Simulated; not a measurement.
**CH6Cl2Si2: single point in a Gaussian basis, by script**

Aim: a single point in a Gaussian basis, for CH6Cl2Si2, run from a script.

All numbers are computed with an electronic-structure code through its Python package. Level of theory: RPA/def2-SVPD.

## (1) The structure

Bond lengths: Cl1–Si2 2.027 Å, Si2–C3 1.813 Å, C3–Si4 1.923 Å, Si4–Cl5 1.986 Å, Si2–H6 1.497 Å, Si2–H7 1.491 Å, C3–H8 1.082 Å, C3–H9 1.129 Å, Si4–H10 1.479 Å, Si4–H11 1.443 Å. Angles (14 of 18 angles, heavy atoms first): Cl1–Si2–C3 108.0°, Si2–C3–Si4 106.0°, C3–Si4–Cl5 109.4°, Cl1–Si2–H6 108.7°, Cl1–Si2–H7 106.4°, C3–Si2–H6 111.2°, C3–Si2–H7 111.6°, Si2–C3–H8 115.2°, Si2–C3–H9 114.0°, Si4–C3–H8 108.2°, Si4–C3–H9 108.3°, C3–Si4–H10 107.4°, C3–Si4–H11 109.4°, Cl5–Si4–H10 108.2°.

The script reads ch6cl2si2.xyz:

```xyz
11

Cl   -2.92090   -1.38230    0.36210
Si   -1.26710   -0.61670   -0.52590
C    -0.16250   -0.00930    0.77680
Si    1.41980    0.61590   -0.12010
Cl    2.71060    1.30840    1.22160
H    -1.68400    0.49080   -1.44350
H    -0.64700   -1.73220   -1.29590
H    -0.55580    0.80320    1.37310
H     0.14170   -0.79840    1.52510
H     1.01650    1.73700   -0.99630
H     2.01420   -0.47340   -0.85630
```

## (2) The script

energy_ch6cl2si2.py

```python
import sys

import dft as az

mol = az.Crystal.molecule_from_extxyz('ch6cl2si2.xyz')

setup = (
    mol.calculation()
    .basis(gaussian='def2-SVPD')
    .correlation('RPA')
)
print(setup.to_yaml())
try:
    data = setup.run(threads=1).report
except az.DftError as error:
    sys.exit(f'{type(error).__name__}: {error}')

for key in ('converged', 'free_energy_ev', 'reference_energy_ev', 'n_frozen', 'n_occupied', 'n_virtual'):
    print(f'{key:22s} {data[key]}')

print('correlation energy', round(data['free_energy_ev'] - data['reference_energy_ev'], 5), 'eV')
cluster = data['correlation'].get('coupled_cluster')
if cluster:
    print('cycles', cluster['cycles'], ' T1 diagnostic', round(cluster['t1_diagnostic'], 4), ' largest double', round(cluster['largest_double'], 4))
```

## (3) Launch

Launch:

```sh
$ python energy_ch6cl2si2.py
```

Output:

```text
crystal:
  periodic: [false, false, false]
  atoms:
    - { symbol: Cl, position_ang: [-2.9209, -1.3823, 0.3621] }
    - { symbol: Si, position_ang: [-1.2671, -0.6167, -0.5259] }
    - { symbol: C, position_ang: [-0.1625, -0.0093, 0.7768] }
    - { symbol: Si, position_ang: [1.4198, 0.6159, -0.1201] }
    - { symbol: Cl, position_ang: [2.7106, 1.3084, 1.2216] }
    - { symbol: H, position_ang: [-1.684, 0.4908, -1.4435] }
    - { symbol: H, position_ang: [-0.647, -1.7322, -1.2959] }
    - { symbol: H, position_ang: [-0.5558, 0.8032, 1.3731] }
    - { symbol: H, position_ang: [0.1417, -0.7984, 1.5251] }
    - { symbol: H, position_ang: [1.0165, 1.737, -0.9963] }
    - { symbol: H, position_ang: [2.0142, -0.4734, -0.8563] }
basis:
  gaussian:
    orbitals: def2-SVPD
correlation:
  method: rpa

converged              True
free_energy_ev         -41868.12639250208
reference_energy_ev    -41847.072250711746
n_frozen               21
n_occupied             [16, 16]
n_virtual              [133, 133]
correlation energy -21.05414 eV
```

Run time: 9.7 s. Hardware: 1 thread of Arm Neoverse V2, shared host; peak memory 0.49 GiB.

Lines on the test bed's own set-up are left out of the output.

## (4) Size and end state of the run

From the engine's report, whether the script printed it or not:

```
                              item         value
                 SCF cycles in all            14
orbitals (without the frozen core)           149
                 total energy (eV)  -41868.12639
```

## (5) Summary of results

| quantity | value |
| --- | --- |
| total energy | -41868.1264 eV |

In words: The run converged in 14 cycles with 149 orbitals. The geometry is a force-field or estimated start, not a minimum of this method, and the basis set is short of its limit. Inner cores stay frozen, so this is valence correlation.
